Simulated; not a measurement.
# FeNH (singlet): the correlation ladder at a displaced geometry (v2), def2-SVP

The task here is to estimate one member of a computed series from the others.

Method: def2-SVP, core rule «outside noble gas», up to 10 orbitals frozen; program: unnamed code, Gaussian basis.

The runs, in order: UHF; CCSD(T) on RHF; CCSD(T) on UHF; CISD; CCSDT(Q) on RHF; CCSDT(Q) on UHF.

20 further runs of the same task are left out: 1 for a known fault of the program, 9 that didn't finish, 10 set aside as unsound or not needed. Runs told in other sessions of the task aren't counted.

**What is computed**

The geometry is a PBE0/def2-TZVP stationary point (not a proven minimum) with its atoms shifted at random (size 0.100 Å).

3 atoms, charge 0, spin multiplicity 1.

Atoms are counted from 1 here; the program's logs count them from 0.

Bond lengths: Fe1–N2 1.551 Å, N2–H3 1.031 Å. Angles: Fe1–N2–H3 169.4°.

Set-up of the first run:

Input file in.yaml:

```yaml
crystal:
  periodic: [false, false, false]
  atoms:
    - {symbol: Fe, position_ang: [0.084376, 0.005225, 1.370552]}
    - {symbol: N, position_ang: [-0.080498, 0.013599, -0.171587]}
    - {symbol: H, position_ang: [-0.003878, -0.018825, -1.198965]}
basis:
  gaussian: {orbitals: def2-SVP}
magnetization: {spin_polarized: true, initial_magnetization: 0}
hamiltonian: {xc: hf}
output: {orbitals: {seedname: orbitals}}
```

Started as:

```
$ dft run in.yaml --threads 1 --pin off --events-out ev --progress --plain --max-ram 2393MiB
```

Steps of the session up to this table: UHF; CCSD(T) on RHF; CCSD(T) on UHF; CISD; CCSDT(Q) on RHF; CCSDT(Q) on UHF.

One of the session's tables, all rows but one given; the rest of the session is left out.

| method | from RCCSDT(Q) (meV) |
| --- | --- |
| RHF | +13674.8 |
| UHF | +10282.5 |
| RMP2 | +2787.2 |
| UMP2 | +2622.6 |
| CISD | +3676.4 |
| RCCSD | +1757.1 |
| UCCSD | +631.4 |
| RCCSD(T) | +527.6 |
| UCCSD(T) | -75.6 |
| RCCSDT | +567.1 |
| UCCSDT | ? |
| RCCSDT(Q) | 0 |
| UCCSDT(Q) | -632.1 |

Estimate the missing values for UCCSDT.

The run gave: from RCCSDT(Q) (meV): -377.8. In the column «from RCCSDT(Q) (meV)» it lies between UCCSDT(Q) (-632.1) and UCCSD(T) (-75.6).

The program flags RCCSD(T), UCCSD(T), RCCSDT(Q), UCCSDT(Q) as in doubt (see the logs), so the zero of the table is itself unsure.

To keep in mind: The determinant of HF (⟨S²⟩ 2.77) is far from a pure spin state, so its energy mixes those of several spin states; that is harmless only where they are near-degenerate. The determinant of CCSD(T) (⟨S²⟩ 2.77) is far from a pure spin state, so its energy mixes those of several spin states; high orders of coupled cluster remove much of that, low ones don't. The determinant of CCSDT(Q) (⟨S²⟩ 2.77) is far from a pure spin state, so its energy mixes those of several spin states; high orders of coupled cluster remove much of that, low ones don't. The program flags RCCSD(T), UCCSD(T), RCCSDT(Q), UCCSDT(Q) as in doubt, so the zero of the table is itself unsure. Warnings: restricted reference is unstable; spin contamination; large T1 diagnostic. Restricted and unrestricted rows rest on different reference determinants; a gap between their highest levels can come from leftover correlation error, from unlike frozen cores or from another state. Warnings in the runs' records: large orbital response.

Time and hardware: 6 timed runs behind this (inputs of 3 atoms) took 7 s to 4.5 min of wall time each (median 66 s), on one thread of Arm Neoverse V2. Among them: CCSD(T)/def2-SVP (2 runs), 45 s to 2.3 min each; CCSDT(Q)/def2-SVP (2 runs), 87 s to 4.5 min each. This isn't a like-for-like benchmark. The hosts were shared, and the program was a development build.
